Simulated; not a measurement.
# Mg2C: from a guess to a relaxed structure, part 3 of 3

The task: take a trial cell of Mg2C to zero force and stress.

DFT PBE+D3(BJ), scalar-relativistic, plane waves, PAW.

### Step 5. Coarse relaxation, continued

The end of the coarse run is made exact in the group found at a tolerance of 0.06 Å and reduced to its primitive cell.

File input.yaml:

```yaml
crystal:
  lattice:
    - [3.6918481374, 0.0, 0.0]
    - [-1.8459240687, 3.1972342739, 0.0]
    - [0.0, 0.0, 6.961256596]
  atoms:
    - { symbol: Mg, position: [0.0, 0.0, 0.9924306842] }
    - { symbol: Mg, position: [0.3333333333, 0.6666666667, 0.2248088005] }
    - { symbol: Mg, position: [0.6666666667, 0.3333333333, 0.7248088005] }
    - { symbol: Mg, position: [0.0, 0.0, 0.4924306842] }
    - { symbol: C, position: [0.6666666667, 0.3333333333, 0.0789646453] }
    - { symbol: C, position: [0.3333333333, 0.6666666667, 0.5789646453] }
basis:
  ecutwfc: 420
kpoints:
  mp_grid: { grid: [6, 6, 4] }
hamiltonian:
  xc: pbe
  dispersion: d3bj
scf:
  occupations: { method: gaussian, width: 0.1 }
  lower_state_search: "off"
output:
  forces: true
  stress: true
  eigenvalues: true
relax:
  adjacent_minimum: "off"
  f_tol: 0.04
  max_steps: 70
  cell: { stress_tol: 0.4 }
```

Run with:

```bash
> dft run input.yaml --threads 1 --pin off --max-ram 2560MiB --backend cpu --events-out ev --progress --plain --runs-dir out
```

The log of the run, cut to the lines that bear on the results:

```text
[...]
relax step   2: F+E_penalty+E_count = -8196.24584370 eV  Δ(F+E_penalty+E_count) = -1.610e-9 eV  max|allowed force component| = 9.313e-3 eV/Å  Δτ_max = 0.0000 Å  P = +0.147 GPa  Ω = 82.169 Å³  stress off target by 3.27e-1 GPa  SCF on the basis re-selected at this cell (its energy is not [...]
SCF converged after 3 iterations
Free energy (F): -8196.245844 eV
[...]
E sigma→0 (E₀):  -8196.245715 eV
[...]
    - [0.0, 0.0, 6.961256596]
  atoms:
    - { symbol: Mg, position: [0.0, 0.0, 0.9924306842] }
    - { symbol: Mg, position: [0.33333333333333337, 0.6666666666666667, 0.2248088005] }
    - { symbol: Mg, position: [0.6666666666666667, 0.33333333333333337, 0.7248088005] }
    - { symbol: Mg, position: [0.0, 0.0, 0.4924306842000001] }
    - { symbol: C, position: [0.6666666666666667, 0.33333333333333337, 0.0789646453] }
    - { symbol: C, position: [0.33333333333333337, 0.6666666666666667, 0.5789646453] }
```

Wall time 13 s (1 thread of Intel Xeon at 2.50GHz (Skylake/Cascade Lake), shared host); peak memory 0.34 GiB.

### Step 6. Full relaxation

The end of the coarse run is made exact in the group found at a tolerance of 0.06 Å and reduced to its primitive cell.

Changes to input.yaml since step 5:

```diff
@@ -15,3 +15,3 @@
 kpoints:
-  mp_grid: { grid: [6, 6, 4] }
+  mp_grid: { grid: [12, 12, 6] }
 hamiltonian:
@@ -20,4 +20,3 @@
 scf:
-  occupations: { method: gaussian, width: 0.1 }
-  lower_state_search: "off"
+  occupations: { method: gaussian, width: 0.01 }
 output:
@@ -28,4 +27,4 @@
   adjacent_minimum: "off"
-  f_tol: 0.04
-  max_steps: 70
-  cell: { stress_tol: 0.4 }
+  f_tol: 0.01
+  max_steps: 80
+  cell: { stress_tol: 0.05 }
```

Run with:

```bash
> dft run input.yaml --threads 1 --pin off --max-ram 2560MiB --backend cpu --events-out ev --progress --plain --runs-dir out
```

The log of the run:

```text
Warning: RAYON_NUM_THREADS=1 ignored (pool sized by the plan → 1); use --threads N
[... 9 set-up lines as earlier in the session ...]
Crystal: 6 atoms, lattice volume = 82.169 Å³
Basis set: ecut = 420 eV, 1595 PW (Γ), exchange–correlation on 50×50×96 points (8 copies of the dense FFT grid, shifted against one another)
Bands: 30, of which v1, the nominal top of the filled ones, is band 24 counted from 1 (23 counted from 0)
[... 1 set-up line as earlier in the session ...]
Space group: P63mc (ITA 186), of the structure as read, at distance tolerance 4.3e-5 Å
k-points: 76 of 864 (time reversal used)
[... 8 set-up lines as earlier in the session ...]
SCF iter   1: F=—  HF=-8196.260436 eV  |F-HF|=—  |Δ(HF+E_count)|=         —  Δρ=2.21e-3  dr2=6.04e-3  ethr=1.77e-3  ⟨swp⟩=6.2  Hψ=10246  notcnv=0
preconditioner: auto → Resta (q_TF=auto, 2.494 Å⁻¹)  ε∞=4.9  [insulator: Δε(μ)=0.262 eV  Ē_g=8.338 eV  σ=0.010 eV  W_gap=1.00  n_scr=22 (ndim 8)  ℏωp=16.4 eV  f_vac=0.000  D(μ)=0.00/eV (n_scr^D=0)  ε∞_Penn≈4.9]
SCF iter   2: F=—  HF=-8196.258732 eV  |F-HF|=—  |Δ(HF+E_count)|=   1.70e-3  Δρ=1.04e-3  dr2=1.09e-3  ethr=1.26e-5  ⟨swp⟩=2.4  Hψ=3950  notcnv=0  defer=133
SCF iter   3: F=—  HF=-8196.258657 eV  |F-HF|=—  |Δ(HF+E_count)|=   7.56e-5  Δρ=4.26e-4  dr2=2.17e-4  ethr=2.27e-6  ⟨swp⟩=2.6  Hψ=2950  notcnv=0  defer=133
SCF iter   4: F=—  HF=-8196.258645 eV  |F-HF|=—  |Δ(HF+E_count)|=   1.18e-5  Δρ=6.60e-5  dr2=3.21e-6  ethr=4.52e-7  ⟨swp⟩=2.0  Hψ=2976  notcnv=0  defer=133
SCF iter   5: F=—  HF=-8196.258589 eV  |F-HF|=—  |Δ(HF+E_count)|=   5.57e-5  Δρ=1.83e-5  dr2=2.37e-7  ethr=6.69e-9  ⟨swp⟩=2.2  Hψ=3656  notcnv=0  defer=133
SCF iter   6: F=-8196.258589 eV  HF=-8196.258589 eV  |F-HF|=2.46e-9  |Δ(HF+E_count)|=   5.92e-8  Δρ=3.67e-6  dr2=1.22e-8  ethr=2.08e-10  ⟨swp⟩=7.8  Hψ=8620  notcnv=0
SCF 1 converged in 6 iterations: F = -8196.258589 eV  dr2 = 1.22e-8
relax step   1: F+E_penalty+E_count = -8196.25858909 eV  Δ(F+E_penalty+E_count) = +0.000e0 eV  max|allowed force component| = 6.028e-3 eV/Å  Δτ_max = 0.0000 Å  P = +0.193 GPa  Ω = 82.169 Å³  (6 SCF iters, dr2 threshold 1.00e-7 eV, accepted)
Crystal: 6 atoms, lattice volume = 82.367 Å³
[... 2 set-up lines as earlier in the session ...]
iter 1 solved again at ethr=1.32e-7 eV; its pass at ethr=3.10e-3 eV (dr2=6.35e-5 eV) is discarded
SCF iter   1: F=—  HF=-8196.258941 eV  |F-HF|=—  |Δ(HF+E_count)|=         —  Δρ=2.73e-4  dr2=6.92e-5  ethr=1.32e-7  ⟨swp⟩=2.5  Hψ=10851  notcnv=0
preconditioner: auto → Resta (q_TF=auto, 2.493 Å⁻¹)  ε∞=4.9  [insulator: Δε(μ)=0.235 eV  Ē_g=8.330 eV  σ=0.010 eV  W_gap=1.00  n_scr=22 (ndim 8)  ℏωp=16.4 eV  f_vac=0.000  D(μ)=0.00/eV (n_scr^D=0)  ε∞_Penn≈4.9]
SCF iter   2: F=—  HF=-8196.258867 eV  |F-HF|=—  |Δ(HF+E_count)|=   7.40e-5  Δρ=1.37e-4  dr2=1.75e-5  ethr=1.32e-7  ⟨swp⟩=1.9  Hψ=2497  notcnv=0
SCF iter   3: F=—  HF=-8196.258863 eV  |F-HF|=—  |Δ(HF+E_count)|=   3.90e-6  Δρ=2.10e-5  dr2=5.87e-7  ethr=3.65e-8  ⟨swp⟩=2.0  Hψ=2825  notcnv=0
iter 4 did not close the SCF: its close was put off for the readings that it lacked (scf_convergence_deferred on its scf_iter line)
SCF iter   4: F=-8196.258863 eV  HF=-8196.258863 eV  |F-HF|=8.23e-9  |Δ(HF+E_count)|=   6.53e-8  Δρ=5.61e-6  dr2=2.22e-8  ethr=1.22e-9  ⟨swp⟩=2.0  Hψ=2825  notcnv=0
iter 5 did not close the SCF: its close was put off for the readings that it lacked (scf_convergence_deferred on its scf_iter line)
SCF iter   5: F=-8196.258863 eV  HF=-8196.258863 eV  |F-HF|=1.09e-9  |Δ(HF+E_count)|=   2.29e-9  Δρ=1.36e-6  dr2=9.34e-10  ethr=4.63e-11  ⟨swp⟩=2.0  Hψ=3952  notcnv=0
SCF iter   6: F=-8196.258863 eV  HF=-8196.258863 eV  |F-HF|=1.27e-11  |Δ(HF+E_count)|=  6.09e-10  Δρ=3.51e-7  dr2=7.63e-11  ethr=1.94e-12  ⟨swp⟩=1.0  Hψ=6525  notcnv=0
SCF 2 converged in 6 iterations: F = -8196.258863 eV  dr2 = 7.63e-11
relax step   2: F+E_penalty+E_count = -8196.25886330 eV  Δ(F+E_penalty+E_count) = -2.742e-4 eV  max|allowed force component| = 1.235e-2 eV/Å  Δτ_max = 0.0006 Å  P = +0.062 GPa  Ω = 82.367 Å³  energy of the carried Pulay correction = -1.431e-4 eV  (6 SCF iters, dr2 threshold 4.77e-7 eV, accepted)
Crystal: 6 atoms, lattice volume = 82.509 Å³
Basis set: ecut = 420 eV, 1619 PW (Γ), exchange–correlation on 50×50×96 points (8 copies of the dense FFT grid, shifted against one another)
iter 1 solved again at ethr=6.58e-8 eV; its pass at ethr=3.10e-3 eV (dr2=3.16e-5 eV) is discarded
SCF iter   1: F=—  HF=-8196.258926 eV  |F-HF|=—  |Δ(HF+E_count)|=         —  Δρ=2.02e-4  dr2=3.58e-5  ethr=6.58e-8  ⟨swp⟩=2.9  Hψ=11110  notcnv=0
preconditioner: auto → Resta (q_TF=auto, 2.493 Å⁻¹)  ε∞=4.9  [insulator: Δε(μ)=0.219 eV  Ē_g=8.322 eV  σ=0.010 eV  W_gap=1.00  n_scr=22 (ndim 8)  ℏωp=16.4 eV  f_vac=0.000  D(μ)=0.00/eV (n_scr^D=0)  ε∞_Penn≈4.9]
SCF iter   2: F=—  HF=-8196.258852 eV  |F-HF|=—  |Δ(HF+E_count)|=   7.36e-5  Δρ=1.05e-4  dr2=9.71e-6  ethr=6.58e-8  ⟨swp⟩=2.0  Hψ=2656  notcnv=0
SCF iter   3: F=—  HF=-8196.258850 eV  |F-HF|=—  |Δ(HF+E_count)|=   2.47e-6  Δρ=1.27e-5  dr2=1.66e-7  ethr=2.02e-8  ⟨swp⟩=2.0  Hψ=2852  notcnv=0
iter 4 did not close the SCF: its close was put off for the readings that it lacked (scf_convergence_deferred on its scf_iter line)
SCF iter   4: F=-8196.258850 eV  HF=-8196.258850 eV  |F-HF|=9.24e-10  |Δ(HF+E_count)|=   1.07e-8  Δρ=3.03e-6  dr2=5.96e-9  ethr=3.45e-10  ⟨swp⟩=2.0  Hψ=2843  notcnv=0
iter 5 did not close the SCF: its close was put off for the readings that it lacked (scf_convergence_deferred on its scf_iter line)
SCF iter   5: F=-8196.258850 eV  HF=-8196.258850 eV  |F-HF|=2.93e-10  |Δ(HF+E_count)|=  9.82e-11  Δρ=8.08e-7  dr2=4.20e-10  ethr=1.24e-11  ⟨swp⟩=2.0  Hψ=3949  notcnv=0
SCF iter   6: F=-8196.258850 eV  HF=-8196.258850 eV  |F-HF|=1.82e-12  |Δ(HF+E_count)|=  1.46e-10  Δρ=1.92e-7  dr2=3.36e-11  ethr=1.00e-12  ⟨swp⟩=1.2  Hψ=6566  notcnv=0
SCF 3 converged in 6 iterations: F = -8196.258850 eV  dr2 = 3.36e-11
relax step   3: F+E_penalty+E_count = -8196.25884969 eV  Δ(F+E_penalty+E_count) = +1.361e-5 eV  max|allowed force component| = 3.733e-3 eV/Å  Δτ_max = 0.0017 Å  P = -0.023 GPa  Ω = 82.509 Å³  energy of the carried Pulay correction = -2.488e-4 eV  (6 SCF iters, dr2 threshold 5.29e-8 eV, accepted)
Initial wavefunctions: pseudopotential atomic-orbital guess (no wavefunctions were taken with the density)
iter 1 solved again at ethr=3.47e-8 eV; its pass at ethr=3.10e-3 eV (dr2=1.67e-5 eV) is discarded
SCF iter   1: F=—  HF=-8196.259177 eV  |F-HF|=—  |Δ(HF+E_count)|=         —  Δρ=3.69e-5  dr2=5.04e-8  ethr=3.47e-8  ⟨swp⟩=3.8  Hψ=15999  notcnv=0
preconditioner: auto → Resta (q_TF=auto, 2.493 Å⁻¹)  ε∞=4.9  [insulator: Δε(μ)=0.219 eV  Ē_g=8.323 eV  σ=0.010 eV  W_gap=1.00  n_scr=22 (ndim 8)  ℏωp=16.4 eV  f_vac=0.000  D(μ)=0.00/eV (n_scr^D=0)  ε∞_Penn≈4.9]
SCF iter   2: F=—  HF=-8196.259114 eV  |F-HF|=—  |Δ(HF+E_count)|=   6.33e-5  Δρ=1.87e-5  dr2=1.02e-8  ethr=1.05e-10  ⟨swp⟩=2.0  Hψ=4108  notcnv=0
SCF iter   3: F=—  HF=-8196.259115 eV  |F-HF|=—  |Δ(HF+E_count)|=   1.85e-6  Δρ=2.92e-6  dr2=3.43e-10  ethr=2.12e-11  ⟨swp⟩=2.0  Hψ=2888  notcnv=0
iter 4 did not close the SCF: its close was put off for the readings that it lacked (scf_convergence_deferred on its scf_iter line)
SCF iter   4: F=-8196.259115 eV  HF=-8196.259115 eV  |F-HF|=6.37e-11  |Δ(HF+E_count)|=   4.19e-8  Δρ=2.23e-7  dr2=1.52e-11  ethr=1.00e-12  ⟨swp⟩=2.0  Hψ=2888  notcnv=0
iter 5 did not close the SCF: its close was put off for the readings that it lacked (scf_convergence_deferred on its scf_iter line)
SCF iter   5: F=-8196.259115 eV  HF=-8196.259115 eV  |F-HF|=3.64e-12  |Δ(HF+E_count)|=  6.00e-11  Δρ=7.37e-8  dr2=2.01e-12  ethr=1.00e-12  ⟨swp⟩=1.0  Hψ=2280  notcnv=0
iter 6 did not close the SCF: its close was put off for the readings that it lacked (scf_convergence_deferred on its scf_iter line)
SCF iter   6: F=-8196.259115 eV  HF=-8196.259115 eV  |F-HF|=3.64e-12  |Δ(HF+E_count)|=  3.64e-12  Δρ=8.83e-9  dr2=3.56e-14  ethr=1.00e-12  ⟨swp⟩=1.0  Hψ=2280  notcnv=0
iter 7 did not close the SCF: its close was put off for the readings that it lacked (scf_convergence_deferred on its scf_iter line)
SCF iter   7: F=-8196.259115 eV  HF=-8196.259115 eV  |F-HF|=0.00e0  |Δ(HF+E_count)|=    0.00e0  Δρ=1.35e-9  dr2=1.53e-15  ethr=1.00e-12  ⟨swp⟩=1.0  Hψ=2280  notcnv=0
SCF iter   8: F=-8196.259115 eV  HF=-8196.259115 eV  |F-HF|=1.82e-12  |Δ(HF+E_count)|=  3.64e-12  Δρ=3.61e-10  dr2=1.12e-16  ethr=1.00e-12  ⟨swp⟩=1.0  Hψ=4864  notcnv=0
SCF 4 converged in 8 iterations: F = -8196.259115 eV  dr2 = 1.12e-16
relax step   4: F+E_penalty+E_count = -8196.25911543 eV  Δ(F+E_penalty+E_count) = -2.657e-4 eV  max|allowed force component| = 3.719e-3 eV/Å  Δτ_max = 0.0000 Å  P = -0.018 GPa  Ω = 82.509 Å³  stress off target by 3.28e-2 GPa  SCF on the basis re-selected at this cell (its energy is not comparable with the rows above)  (8 SCF iters)
basis re-selected at this cell: Δ(F+E_penalty+E_count) = -2.657e-4 eV, ΔP = +0.005 GPa vs the last step (what re-selecting the basis moved, of the pressure what is left beyond the Pulay correction that the steps carried, after the strain that the cell walked since its last selection, with what the two solves' SCF thresholds leave and, on support functions, any second-order correction that the steps lacked; it is no measure of the basis error at this ecutwfc). This SCF's stress stands 3.28e-2 GPa from its target on what of the cell is left free (relax.cell.stress_tol is 5.00e-2 GPa) and its largest allowed force component is 3.72e-3 eV/Å (relax.f_tol is 1.00e-2 eV/Å): within both
SCF converged after 8 iterations
Free energy (F): -8196.259115 eV
Harris-Foulkes:  -8196.259115 eV  (|F-HF|=1.82e-12)
Internal energy: -8196.259115 eV  (E = F + TS)
E sigma→0 (E₀):  -8196.259115 eV
Fermi energy:    7.649277 eV
--- Per-component energies (eV) ---
  E_band       = -1296.809694
  E_kinetic    = 477.355533
  E_local      = -6245.930188  (includes V_loc(G=0)·N_el)
  E_nonlocal   = 434.334454
  E_hartree    = 2212.559281
  E_xc         = -213.584008
  E_vxc        = -270.850830  (∫ρ·V_xc dr)
  E_paw        = -1363.455441  (= ΣΔE_a)
  E_vpaw       = -116.837225  (= ΣTr[D̂ρ^β])
  E_aug_tail   = -0.000000  (compensation charges beyond the density's cutoff)
  E_ewald      = -3495.734666
  E_disp       = -1.804080  (pairwise vdW)
  E_smearing   = -0.000000  (= −TS)
  E_closure    = -0.000000  (closes the sum)
  Σ components = -8196.259115   (vs F -8196.259115, Δ=0.00e0)
--- Forces (eV/Å), atoms counted from 1 ---
  atom   1  Mg     0.00000000     0.00000000    -0.00371916
  atom   2  Mg     0.00000000    -0.00000000     0.00172729
  atom   3  Mg     0.00000000     0.00000000     0.00172729
  atom   4  Mg     0.00000000    -0.00000000    -0.00371916
  atom   5  C      0.00000000    -0.00000000     0.00199056
  atom   6  C      0.00000000     0.00000000     0.00199056
  max |Σ_I F_I| component: 2.62e-6 eV/Å
--- Stress (GPa, compression-positive) ---
       -0.032803       0.000000       0.000000
        0.000000      -0.032803      -0.000000
        0.000000      -0.000000       0.011398
  P = ⅓ Tr σ = -0.0181 GPa (-0.181 kbar)
--- Band table (eV; the first three rows and the last of 76) ---
  k-point 0: bands = ["-67.3313", "-67.3303", "-67.2030", "-67.2023", "-34.1105", "-34.0888", "-34.0888", "-34.0880", "-34.0849", "-34.0849", "-34.0496", "-34.0179", "-33.9125", "-33.9125", "-33.9088", "-33.9088", "-3.1690", "-2.1171", "2.5068", "7.0303", "7.3501", "7.3501", "7.5395", "7.5395", "7.7588", "11.4148", "12.7907", "13.6688", "13.9976", "13.9976"]
  k-point 1: bands = ["-67.3313", "-67.3304", "-67.2029", "-67.2023", "-34.1095", "-34.0906", "-34.0886", "-34.0886", "-34.0851", "-34.0851", "-34.0464", "-34.0195", "-33.9123", "-33.9123", "-33.9090", "-33.9090", "-3.1152", "-2.2138", "2.7182", "6.1954", "7.3629", "7.3629", "7.5270", "7.5270", "8.5767", "11.3536", "12.7380", "13.5055", "13.9982", "13.9982"]
  k-point 2: bands = ["-67.3311", "-67.3306", "-67.2028", "-67.2024", "-34.1066", "-34.0961", "-34.0879", "-34.0879", "-34.0859", "-34.0859", "-34.0392", "-34.0242", "-33.9116", "-33.9116", "-33.9097", "-33.9097", "-2.9598", "-2.4495", "3.2952", "5.1214", "7.3974", "7.3974", "7.4923", "7.4923", "9.5916", "11.0723", "12.7054", "13.1684", "14.0360", "14.0360"]
  k-point 75: bands = ["-67.3300", "-67.3300", "-67.2030", "-67.2030", "-34.1083", "-34.1083", "-34.0987", "-34.0987", "-34.0869", "-34.0869", "-34.0265", "-34.0265", "-33.9165", "-33.9165", "-33.9057", "-33.9057", "-1.1816", "-1.1816", "4.0457", "4.0457", "4.0722", "4.0722", "6.7069", "6.7069", "9.7883", "9.7883", "10.7099", "10.7099", "14.5253", "14.5253"]
--- Relaxed structure (3 steps of the walk, 3 accepted, 1 SCFs on fresh bases) ---
  F+E_penalty+E_count = -8196.25911543 eV   max|allowed force component| = 3.719e-3 eV/Å   (the final SCF, on the basis selected at the relaxed cell)
  cell:  # Å, volume = 82.5093 Å³
    - [3.6908677431393184, 0.0, 0.0]
    - [-1.8454338715696592, 3.196385227567188, 2.9507906454042684e-35]
    - [0.0, 6.42468117254065e-35, 6.9938329491559195]
  atoms:
    - { symbol: Mg, position: [-7.386372561684873e-35, -1.9409820280937202e-34, 0.9927399961981067] }
    - { symbol: Mg, position: [0.3333333333333333, 0.6666666666666666, 0.2245605665278867] }
    - { symbol: Mg, position: [0.6666666666666667, 0.3333333333333333, 0.7245605665278866] }
    - { symbol: Mg, position: [1.0684839424015277e-34, 1.67326036904631e-34, 0.4927399961981068] }
    - { symbol: C, position: [0.6666666666666667, 0.3333333333333333, 0.0789035672740065] }
    - { symbol: C, position: [0.3333333333333333, 0.6666666666666666, 0.5789035672740065] }
```

Wall time 1.8 min (1 thread of Intel Xeon at 2.50GHz (Skylake/Cascade Lake), shared host); peak memory 0.44 GiB.

Step by step:

| step | energy from step 1 (eV/cell) | largest force component (eV/Å) | pressure (GPa) | volume (Å³) |
| --- | --- | --- | --- | --- |
| 1 | 0.0000 | 0.0060 | 0.19 | 82.17 |
| 2 | -0.0003 | 0.0124 | 0.06 | 82.37 |
| 3 | -0.0003 | 0.0037 | -0.02 | 82.51 |
| 4 | -0.0005 | 0.0037 | -0.02 | 82.51 |

Step 1 is the start. Step 4 repeats the geometry before it on a plane-wave basis chosen anew for that cell, so its energy need not be comparable with the rows above.

|  | before | after | change |
| --- | --- | --- | --- |
| a (Å) | 3.692 | 3.691 | 0.0 % |
| b (Å) | 3.692 | 3.691 | 0.0 % |
| c (Å) | 6.961 | 6.994 | +0.5 % |
| volume (Å³/atom) | 13.69 | 13.75 | +0.4 % |
| shortest distance (Å) | 2.215 | 2.214 | 0.0 % |
| space group (0.01 Å) | P6_3mc | P6_3mc | same |

The run keeps the 12 symmetry operations of the start, so it could not have lowered the symmetry.

### Step 7. Variant: mp_grid.grid [8, 8, 4], lower_state_search off

File input.yaml:

```yaml
crystal:
  lattice:
    - [3.6908677431, 0.0, 0.0]
    - [-1.8454338716, 3.1963852276, 0.0]
    - [0.0, 0.0, 6.9938329492]
  atoms:
    - { symbol: Mg, position: [0.0, 0.0, 0.9927399962] }
    - { symbol: Mg, position: [0.3333333333, 0.6666666667, 0.2245605665] }
    - { symbol: Mg, position: [0.6666666667, 0.3333333333, 0.7245605665] }
    - { symbol: Mg, position: [0.0, 0.0, 0.4927399962] }
    - { symbol: C, position: [0.6666666667, 0.3333333333, 0.0789035673] }
    - { symbol: C, position: [0.3333333333, 0.6666666667, 0.5789035673] }
basis:
  ecutwfc: 420
kpoints:
  mp_grid: { grid: [8, 8, 4] }
hamiltonian:
  xc: pbe
  dispersion: d3bj
scf:
  occupations: { method: gaussian, width: 0.01 }
  lower_state_search: "off"
output:
  forces: true
  eigenvalues: true
  stress: true
```

Run with:

```bash
> dft run input.yaml --threads 1 --pin off --max-ram 2560MiB --backend cpu --events-out ev --progress --plain --runs-dir out
```

The log of the run, cut to the lines that bear on the results:

```text
Warning: RAYON_NUM_THREADS=1 ignored (pool sized by the plan → 1); use --threads N
[...]
[... 4 set-up lines as earlier in the session ...]
[...]
Crystal: 6 atoms, lattice volume = 82.509 Å³
[...]
  atom   3  Mg     0.00000000    -0.00000000     0.00131399
  atom   4  Mg    -0.00000000     0.00000000    -0.00244502
  atom   5  C      0.00000000     0.00000000     0.00109708
  atom   6  C      0.00000000    -0.00000000     0.00109708
[...]
--- Stress (GPa, compression-positive) ---
       -0.037375      -0.000000       0.000000
       -0.000000      -0.037375       0.000000
        0.000000       0.000000      -0.033618
  P = ⅓ Tr σ = -0.0361 GPa (-0.361 kbar)
--- Band table (eV; the first three rows and the last of 30) ---
[...]
```

Run time: 10 s. Hardware: 1 thread of Intel Xeon at 2.50GHz (Skylake/Cascade Lake), shared host; peak memory 0.34 GiB.

```tsv
run	ending	energy change	pressure (GPa)	gap (eV)	force (eV/Å)	cycles	time
step 6	converged	0	0.0	0.22	0.00	-	1.8 min
variant	converged	+0.4 meV/atom	0.0	0.22	0.00	6	10 s
```

Changing the k-point mesh and search for lower states leaves the energy as it was (+0.4 meV/atom).

### Step 8. Outcome

The summary covers parts 1 to 3. Changes of volume or cell count from the first structure of part 1.

| quantity | value |
| --- | --- |
| symmetry at the end (tolerance 0.02 Å) | space group P6_3mc (No. 186) |
| conventional cell | a = 3.691 Å, b = 3.691 Å, c = 6.994 Å, α = 90.00°, β = 90.00°, γ = 120.00° |
| volume | 13.75 Å³/atom |
| energy over the elements | +0.38 eV/atom |
| gap on the mesh | 0.22 eV |

**Reading.** The space group P6_3mc (No. 186) is kept, and the volume per atom grows by 13.9 % from the first guess. With a positive formation energy it can't be a ground state. No finished test with a distortion of lower symmetry is shown, so the end may be a saddle point. Other magnetic orders were not searched.
